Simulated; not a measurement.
## CH5AlOSe, SMILES [OH][AlH][CH2][SeH]: vertical spin-state energies, step by step

Computed with the DFT code, driven from Python.

Notebook, run cell by cell (the value of a cell's last expression is shown):

**Cell 1**
```python
import dft
```

**Cell 2**
```python
BASIS = 'def2-SVPD'
FUNCTIONAL = 'PBE0'
```

**Cell 3**
```python
geometry_ang = [
    ('O', (-1.1355, 0.7764, -2.0517)),
    ('Al', (-0.4909, 0.7582, -0.3687)),
    ('C', (0.6012, -0.786, 0.1787)),
    ('Se', (-0.1188, -1.6719, 1.7041)),
    ('H', (-0.4899, 1.2783, -2.6161)),
    ('H', (-0.7794, 1.9625, 0.6594)),
    ('H', (0.7459, -1.4977, -0.6497)),
    ('H', (1.6839, -0.4141, 0.4707)),
    ('H', (0.072, -0.4518, 2.6562)),
]
geometry = dft.Crystal.molecule()
for symbol, xyz in geometry_ang:
    geometry = geometry.atom(symbol, xyz)
```

**Cell 4**
```python
calculation = (
    geometry.calculation()
    .basis(gaussian=BASIS)
    .functional(FUNCTIONAL)
)
found = {}
for unpaired in [0, 2]:
    report = calculation.spin('collinear', total=unpaired).run(threads=1, backend='cpu').report
    s = unpaired / 2
    found[unpaired] = report['free_energy_ev']
    print(f'2S+1 = {unpaired + 1}: E = {found[unpaired]:.5f} eV, <S^2> = {abs(report["mean_field"]["state"]["spin_squared"]):.3f} (pure state {s * (s + 1):.2f})')
lowest = min(found, key=found.get)
for unpaired, e in found.items():
    print(f'multiplicity {unpaired + 1}: {(e - found[lowest]):.3f} eV above the lowest')
```
Output:
```text
2S+1 = 1: E = -75086.38785 eV, <S^2> = 0.000 (pure state 0.00)
2S+1 = 3: E = -75082.64729 eV, <S^2> = 2.007 (pure state 2.00)
multiplicity 1: 0.000 eV above the lowest
multiplicity 3: 3.741 eV above the lowest
```

In order: multiplicity 1 (+0.00 eV) and multiplicity 3 (+3.74 eV), all at the one geometry.

What to keep in mind:
- Total energies depend on the basis set; only differences at equal settings carry meaning.
- The geometry is a force-field or estimated start, not a minimum of this method, and the basis set is short of its limit. All parts are taken at fixed geometry, without zero-point energy.
- It ran for 43 s on 1 thread of Arm Neoverse V1, on a shared host, peak memory 0.58 GiB.
